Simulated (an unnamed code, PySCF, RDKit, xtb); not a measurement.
# Solving NaBNH3O, step by step, part 2 of 2

Given the formula NaBNH3O and nothing else, which arrangement of the atoms is the most stable in the gas at 298.15 K, and what are its properties?

xtb, the unnamed code and PySCF; isolated molecules.

## Step 12: Density, orbitals and dipole (PBE0/def2-TZVPD)

Contents of input.yaml:

```yaml
basis:
  gaussian:
    orbitals: def2-TZVPD
crystal:
  periodic: [false, false, false]
  atoms:
    - {symbol: B, position_ang: [-0.847366, 0.527963, -0.069753]}
    - {symbol: "N", position_ang: [-1.598782, -0.774896, -0.375445]}
    - {symbol: Na, position_ang: [-2.354016, -0.250448, 1.788787]}
    - {symbol: O, position_ang: [-1.348585, 1.334867, 0.812206]}
    - {symbol: H, position_ang: [-2.442736, -0.564794, -0.912529]}
    - {symbol: H, position_ang: [-1.068394, -1.430951, -0.946154]}
    - {symbol: H, position_ang: [0.234306, 0.661667, -0.649180]}
hamiltonian:
  xc: {name: PBE0}
output: {forces: true, orbitals: {seedname: orbitals}}
```

The run is started by

```bash
$ dft run input.yaml --threads 1 --pin off --max-ram 2610MiB --events-out events.jsonl --progress --plain --runs-dir runs
```

What it wrote, shortened:

```text
Warning: RAYON_NUM_THREADS=1 ignored (pool sized by the plan → 1); use --threads N
Functional definition: PBE0
  name "PBE0"
[...]
1011 factors; their error is unknown
[...]
mean field -8675.53506897 eV, -318.8200332958 hartree, gradient 1.3e-5 eV, S^2 0.000000; 0 other end points of the search recorded, 0 dependent functions left out
[...]
reference -8675.53511704 eV, -318.8200350621 hartree; 17, 17 occupied and 159, 159 virtual orbitals, 1011 factors
[...]
Atom 2 at    -2.354016    -0.250448     1.788787 Å, force    -0.043239    -0.012219     0.044757 eV/Å
Atom 3 at    -1.348585     1.334867     0.812206 Å, force    -0.010151     0.037239     0.004604 eV/Å
Atom 4 at    -2.442736    -0.564794    -0.912529 Å, force     0.141830    -0.092332     0.184666 eV/Å
Atom 5 at    -1.068394    -1.430951    -0.946154 Å, force    -0.115576     0.151409     0.137276 eV/Å
Atom 6 at     0.234306     0.661667    -0.649180 Å, force    -0.224102    -0.052862     0.132631 eV/Å
Dipole moment:    -0.837214    -0.975362     0.663729 e Å
```

It took 9.3 s on 1 thread of AMD EPYC (Zen 3), shared host.

## Step 13: Frequencies after a tight-binding relaxation (GFN2-xTB)

Contents of start.xyz:

```xyz
7
c112a
B     -0.847366     0.527963    -0.069753
N     -1.598782    -0.774896    -0.375445
Na    -2.354016    -0.250448     1.788787
O     -1.348585     1.334867     0.812206
H     -2.442736    -0.564794    -0.912529
H     -1.068394    -1.430951    -0.946154
H      0.234306     0.661667    -0.649180
```

The run is started by

```bash
$ xtb start.xyz --gfn 2 --ohess tight
```

What it wrote, shortened:

```text
[...]
         ::                     SUMMARY                     ::
         :::::::::::::::::::::::::::::::::::::::::::::::::::::
         :: total energy             -10.048816086187 Eh    ::
         :: gradient norm              0.000139164918 Eh/a0 ::
         :: HOMO-LUMO gap              1.972603353670 eV    ::
         ::.................................................::
         :: SCC energy               -10.135741681987 Eh    ::
         :: -> isotropic ES            0.142399033522 Eh    ::
         :: -> anisotropic ES          0.005571258913 Eh    ::
         :: -> anisotropic XC          0.003137488877 Eh    ::
         :: -> dispersion             -0.002645362069 Eh    ::
         :: repulsion energy           0.086925595800 Eh    ::
         :: add. restraining           0.000000000000 Eh    ::
         :: total charge              -0.000000000000 e     ::
         :::::::::::::::::::::::::::::::::::::::::::::::::::::
[...]
          | TOTAL ENERGY              -10.048816086187 Eh   |
          | TOTAL ENTHALPY            -10.001608225343 Eh   |
          | TOTAL FREE ENERGY         -10.036164672822 Eh   |
          | GRADIENT NORM               0.000139089636 Eh/α |
[...]
```

## Step 14: Electronic excitations (TD-PBE0/def2-SVPD)

An in-house driver calls PySCF's response routines at TD-PBE0/def2-SVPD; it has no typed input.

What it wrote:

```text
coarse grid: 6720 points
cycle   1  E = -318.3733399318  dE =  2.441e-01  |g| = 9.132e-01  |ddm| = 2.965e+00
cycle   2  E = -316.2042219272  dE =  2.169e+00  |g| = 2.600e+00  |ddm| = 4.691e+00
cycle   3  E = -318.5298866209  dE = -2.326e+00  |g| = 3.483e-01  |ddm| = 4.092e+00
cycle   4  E = -318.5488117469  dE = -1.893e-02  |g| = 2.256e-01  |ddm| = 5.231e-01
cycle   5  E = -318.5601455891  dE = -1.133e-02  |g| = 2.472e-02  |ddm| = 3.796e-01
cycle   6  E = -318.5602720846  dE = -1.265e-04  |g| = 8.487e-03  |ddm| = 4.928e-02
cycle   7  E = -318.5602906049  dE = -1.852e-05  |g| = 1.385e-03  |ddm| = 1.415e-02
cycle   8  E = -318.5602911499  dE = -5.450e-07  |g| = 3.453e-04  |ddm| = 2.119e-03
final grid: 60840 points
cycle   9  E = -318.5945261246  dE = -1.883e-05  |g| = 1.022e-02  |ddm| = 3.551e-02
cycle  10  E = -318.5944692767  dE =  5.685e-05  |g| = 1.975e-02  |ddm| = 2.378e-02
cycle  11  E = -318.5945470091  dE = -7.773e-05  |g| = 1.054e-03  |ddm| = 1.594e-02
cycle  12  E = -318.5945472480  dE = -2.389e-07  |g| = 2.286e-04  |ddm| = 1.457e-03
cycle  13  E = -318.5945472584  dE = -1.042e-08  |g| = 6.861e-05  |ddm| = 4.584e-04
cycle  14  E = -318.5945472595  dE = -1.100e-09  |g| = 1.904e-05  |ddm| = 9.878e-05
cycle  15  E = -318.5945472596  dE = -8.606e-11  |g| = 2.095e-06  |ddm| = 2.656e-05
converged SCF energy = -318.5945472596

Static polarisability (au): isotropic 40.283, principal 32.399 41.532 46.917

Singlet excitations
state   eV       nm        f      main configurations
  1   3.8411    322.8   0.05391   H->L 0.99
  2   4.8785    254.1   0.00616   H-1->L 0.97
  3   5.1738    239.6   0.03160   H->L+1 0.91
  4   5.2620    235.6   0.03164   H->L+2 0.90
  5   5.6136    220.9   0.00424   H->L+3 0.87
  6   5.9375    208.8   0.00592   H->L+5 0.44, H-2->L 0.18, H->L+4 0.15
  7   5.9880    207.1   0.06247   H-2->L 0.76, H->L+5 0.10
  8   6.2265    199.1   0.00574   H-1->L+1 0.94

Triplet excitations (Tamm-Dancoff, eV): 3.6259 4.7314 5.0680
```

The roots found:

```
excited state  energy (eV)  strength
            1        3.841    0.0539
            2        4.878    0.0062
            3        5.174    0.0316
            4        5.262    0.0316
            5        5.614    0.0042
            6        5.938    0.0059
            7        5.988    0.0625
            8        6.226    0.0057
```

## Step 15: NMR shieldings (GIAO PBE0/pcSseg-1)

An in-house driver calls PySCF's response routines at GIAO PBE0/pcSseg-1; it has no typed input.

What it wrote:

```text
coarse grid: 6720 points
cycle   1  E = -318.5154742990  dE =  2.714e-01  |g| = 9.543e-01  |ddm| = 2.099e+00
cycle   2  E = -316.4305659703  dE =  2.085e+00  |g| = 2.562e+00  |ddm| = 2.668e+00
cycle   3  E = -318.6687582445  dE = -2.238e+00  |g| = 3.972e-01  |ddm| = 2.518e+00
cycle   4  E = -318.6937345265  dE = -2.498e-02  |g| = 2.370e-01  |ddm| = 3.663e-01
cycle   5  E = -318.7057000850  dE = -1.197e-02  |g| = 2.370e-02  |ddm| = 1.893e-01
cycle   6  E = -318.7058080368  dE = -1.080e-04  |g| = 7.190e-03  |ddm| = 2.173e-02
cycle   7  E = -318.7058201104  dE = -1.207e-05  |g| = 1.640e-03  |ddm| = 7.536e-03
cycle   8  E = -318.7058208510  dE = -7.406e-07  |g| = 4.026e-04  |ddm| = 1.830e-03
final grid: 60840 points
cycle   9  E = -318.7361093630  dE = -1.995e-05  |g| = 1.128e-02  |ddm| = 1.510e-02
cycle  10  E = -318.7360489931  dE =  6.037e-05  |g| = 2.112e-02  |ddm| = 1.941e-02
cycle  11  E = -318.7361322482  dE = -8.326e-05  |g| = 1.433e-03  |ddm| = 1.379e-02
cycle  12  E = -318.7361325832  dE = -3.350e-07  |g| = 3.343e-04  |ddm| = 1.248e-03
cycle  13  E = -318.7361326045  dE = -2.132e-08  |g| = 8.995e-05  |ddm| = 2.535e-04
cycle  14  E = -318.7361326059  dE = -1.438e-09  |g| = 2.037e-05  |ddm| = 5.828e-05
cycle  15  E = -318.7361326060  dE = -8.902e-11  |g| = 3.664e-06  |ddm| = 1.707e-05
converged SCF energy = -318.7361326060

GIAO shielding tensors (ppm)
atom      isotropic    diamagn.    paramagn.     s11        s22        s33       span
  0 B       73.514     193.919    -120.406     25.846     92.874    101.821     75.975
  1 N      209.586     315.177    -105.592    178.506    184.265    265.987     87.481
  2 Na     565.252     628.084     -62.832    546.103    559.373    590.281     44.178
  3 O       30.008     393.300    -363.292   -165.727    -37.134    292.886    458.612
  4 H       31.012      30.288       0.723     25.727     28.309     38.999     13.272
  5 H       30.390      31.254      -0.863     24.987     26.558     39.626     14.639
  6 H       25.691      29.513      -3.822     23.106     24.989     28.978      5.872
```

Isotropic shieldings (absolute, not shifts):

```
atoms  shielding (ppm)
   B1             73.5
   N2            209.6
  Na3            565.3
   O4             30.0
   H5            31.01
   H6            30.39
   H7            25.69
```

## Step 16: The cation at the same geometry (PBE0/def2-TZVPD)

Contents of input.yaml:

```yaml
basis:
  gaussian: {orbitals: def2-TZVPD}
crystal:
  periodic: [false, false, false]
  atoms:
    - {symbol: B, position_ang: [-0.847366, 0.527963, -0.069753]}
    - {symbol: N, position_ang: [-1.598782, -0.774896, -0.375445]}
    - {symbol: Na, position_ang: [-2.354016, -0.250448, 1.788787]}
    - {symbol: O, position_ang: [-1.348585, 1.334867, 0.812206]}
    - {symbol: H, position_ang: [-2.442736, -0.564794, -0.912529]}
    - {symbol: H, position_ang: [-1.068394, -1.430951, -0.946154]}
    - {symbol: H, position_ang: [0.234306, 0.661667, -0.649180]}
total_charge: 1
magnetization: {spin_polarized: true, initial_magnetization: 1}
hamiltonian: {xc: {name: PBE0}}
```

The run is started by

```bash
$ dft run input.yaml --threads 1 --pin off --max-ram 2610MiB --events-out events.jsonl --progress --plain --runs-dir runs
```

What it wrote, shortened:

```text
Warning: RAYON_NUM_THREADS=1 ignored (pool sized by the plan → 1); use --threads N
Functional definition: PBE0
  name "PBE0"
[...]
1011 factors; their error is unknown
[...]
mean field -8667.40062633 eV, -318.5210980424 hartree, gradient 3.1e-5 eV, S^2 0.759315; 2 other end points of the search recorded, 0 dependent functions left out
reference -8667.40066389 eV, -318.5210994227 hartree; 17, 16 occupied and 159, 160 virtual orbitals, 1011 factors
Total energy: -8667.40066389 eV, -318.5210994227 hartree
```

Wall time 21 s (1 thread of AMD EPYC (Zen 3), shared host).

Difference from the parent: 8.13 eV.

## Step 17: The anion at the same geometry (PBE0/def2-TZVPD)

Contents of input.yaml:

```yaml
crystal:
  periodic: [false, false, false]
  atoms:
    - {symbol: B, position_ang: [-0.847366, 0.527963, -0.069753]}
    - {symbol: "N", position_ang: [-1.598782, -0.774896, -0.375445]}
    - {symbol: Na, position_ang: [-2.354016, -0.250448, 1.788787]}
    - {symbol: O, position_ang: [-1.348585, 1.334867, 0.812206]}
    - {symbol: H, position_ang: [-2.442736, -0.564794, -0.912529]}
    - {symbol: H, position_ang: [-1.068394, -1.430951, -0.946154]}
    - {symbol: H, position_ang: [0.234306, 0.661667, -0.649180]}
basis:
  gaussian:
    orbitals: def2-TZVPD
total_charge: -1
magnetization:
  spin_polarized: true
  initial_magnetization: 1
hamiltonian:
  xc: {name: PBE0}
scf:
  lower_state_search: "off"
```

The run is started by

```bash
$ dft run input.yaml --threads 1 --pin off --max-ram 2610MiB --events-out events.jsonl --progress --plain --runs-dir runs
```

What it wrote, shortened:

```text
Warning: RAYON_NUM_THREADS=1 ignored (pool sized by the plan → 1); use --threads N
Functional definition: PBE0
  name "PBE0"
[...]
1011 factors; their error is unknown
[...]
mean field -8675.91272641 eV, -318.8339119506 hartree, gradient 6.7e-6 eV, S^2 0.750055; 0 other end points of the search recorded, 0 dependent functions left out
reference -8675.91278800 eV, -318.8339142139 hartree; 18, 17 occupied and 158, 159 virtual orbitals, 1011 factors
Total energy: -8675.91278800 eV, -318.8339142139 hartree
Checks for a lower state left out: stability, starts, cluster_reference, orbital_swaps, neighbouring_geometries, increment
```

Run time: 8.7 s. Hardware: 1 thread of AMD EPYC (Zen 3), shared host.

Parent less the species with the added electron: 0.38 eV.

## Step 18: The triplet at the same geometry (PBE0/def2-TZVPD)

Contents of input.yaml:

```yaml
crystal:
  periodic: [false, false, false]
  atoms:
    - {symbol: B, position_ang: [-0.847366, 0.527963, -0.069753]}
    - {symbol: N, position_ang: [-1.598782, -0.774896, -0.375445]}
    - {symbol: Na, position_ang: [-2.354016, -0.250448, 1.788787]}
    - {symbol: O, position_ang: [-1.348585, 1.334867, 0.812206]}
    - {symbol: H, position_ang: [-2.442736, -0.564794, -0.912529]}
    - {symbol: H, position_ang: [-1.068394, -1.430951, -0.946154]}
    - {symbol: H, position_ang: [0.234306, 0.661667, -0.649180]}
basis:
  gaussian: {orbitals: def2-TZVPD}
magnetization: {spin_polarized: true, initial_magnetization: 2}
hamiltonian: {xc: {name: PBE0}}
```

The run is started by

```bash
$ dft run input.yaml --threads 1 --pin off --max-ram 2610MiB --events-out events.jsonl --progress --plain --runs-dir runs
```

What it wrote, shortened:

```text
Warning: RAYON_NUM_THREADS=1 ignored (pool sized by the plan → 1); use --threads N
Functional definition: PBE0
  name "PBE0"
[...]
1011 factors; their error is unknown
[...]
mean field -8671.44457473 eV, -318.6697104050 hartree, gradient 1.3e-5 eV, S^2 2.009481; 5 other end points of the search recorded, 0 dependent functions left out
reference -8671.44462833 eV, -318.6697123749 hartree; 18, 16 occupied and 158, 160 virtual orbitals, 1011 factors
Total energy: -8671.44462833 eV, -318.6697123749 hartree
```

It took 26 s on 1 thread of AMD EPYC (Zen 3), shared host.

It lies 4.09 eV above the singlet.

## Step 19: Stability of the closed-shell solution (PBE0/def2-SVP)

Contents of mol.xyz:

```xyz
7
BH3NNaO
B     -0.847366     0.527963    -0.069753
N     -1.598782    -0.774896    -0.375445
Na    -2.354016    -0.250448     1.788787
O     -1.348585     1.334867     0.812206
H     -2.442736    -0.564794    -0.912529
H     -1.068394    -1.430951    -0.946154
H      0.234306     0.661667    -0.649180
```

Contents of calc.py:

```python
from pyscf import gto, dft

mol = gto.Mole()
mol.atom = 'mol.xyz'
mol.max_memory = 1860
mol.verbose = 3
mol.basis = 'def2-svp'
mol.build()

myscf = dft.RKS(mol)
myscf.xc = 'pbe0'
myscf = myscf.density_fit(auxbasis='def2-universal-jkfit')
myscf.grids.level = 3
myscf.max_cycle = 100
myscf.kernel()
if not myscf.converged:
    myscf = myscf.newton().run(myscf.mo_coeff, myscf.mo_occ)

e_final = myscf.e_tot
print('E = %.10f Eh' % e_final)
mo_i, mo_e, stable_i, stable_e = myscf.stability(internal=True, external=True, return_status=True)
print('stable: internal', stable_i, 'external', stable_e)
```

The run is started by

```bash
$ OMP_NUM_THREADS=1 python calc.py
```

What it wrote:

```text
converged SCF energy = -318.57871654899
E = -318.5787165490 Eh
<class 'pyscf.df.df_jk.DFRKS'> wavefunction is stable in the internal stability analysis
<class 'pyscf.df.df_jk.DFRKS'> wavefunction is stable in the real -> complex stability analysis
<class 'pyscf.df.df_jk.DFRKS'> wavefunction is stable in the RHF/RKS -> UHF/UKS stability analysis
stable: internal True external True
```

## Step 20: Results

The summary covers parts 1 to 2.

```
                                                       quantity                                                                    value
                                         lowest structure found                                      [NH2]1[BH]2[O][Na]12 ‡, singlet, C1
                                                  next finalist                  [BH]1[NH][Na][OH]1 ‡, singlet, 5.1 kcal/mol higher in G
                      share at equilibrium, among the finalists                                                                  100.0 %
                                                         funnel  87 starts, 43 minima at GFN2-xTB, 9 screening runs, 3 relaxed, 2 ranked
harmonic wavenumbers, lowest and highest (PBE0-D3(BJ)/def2-SVP)                                                        154 and 3613 cm⁻¹
                            rotational constants, same geometry                                              0.3232, 0.2243, 0.1383 cm⁻¹
                                dipole moment (PBE0/def2-TZVPD)                                                                   6.95 D
                                  HOMO energy (PBE0/def2-TZVPD)                                                                 -5.89 eV
                                  LUMO energy (PBE0/def2-TZVPD)                                                                 -1.15 eV
                                HOMO–LUMO gap (PBE0/def2-TZVPD)                                                                  4.74 eV
                          lowest excitation (TD-PBE0/def2-SVPD)                                                      3.84 eV (f = 0.054)
                   strongest of the states computed, same level                                                      5.99 eV (f = 0.062)
            lowest triplet excitation, same level, Tamm-Dancoff                                                                  3.63 eV
                                     vertical ionisation energy                                                                  8.13 eV
                                     vertical electron affinity                                                                  0.38 eV
                                  vertical triplet less singlet                                                                 +4.09 eV
```

The lowest structure found is `[NH2]1[BH]2[O][Na]12` ‡. Among the finalists first place is clear (5.1 kcal/mol); structures outside the list aren't covered. PBE0-D3(BJ)/def2-SVP, HF/def2-TZVP and MP2/def2-TZVP already put its bonding pattern lowest among the structures in one piece. Lowest found is not proven lowest: the search is finite, and each finalist counts with one conformer. Patterns outside the rules of the enumeration were met only by chance. Bonds to the alkali or alkaline-earth atom are largely ionic, and its place along soft bends is ill-defined.

‡ marks the bonded skeleton alone, with all bonds drawn single: no Lewis structure was assigned that passes a check against the bond lengths.
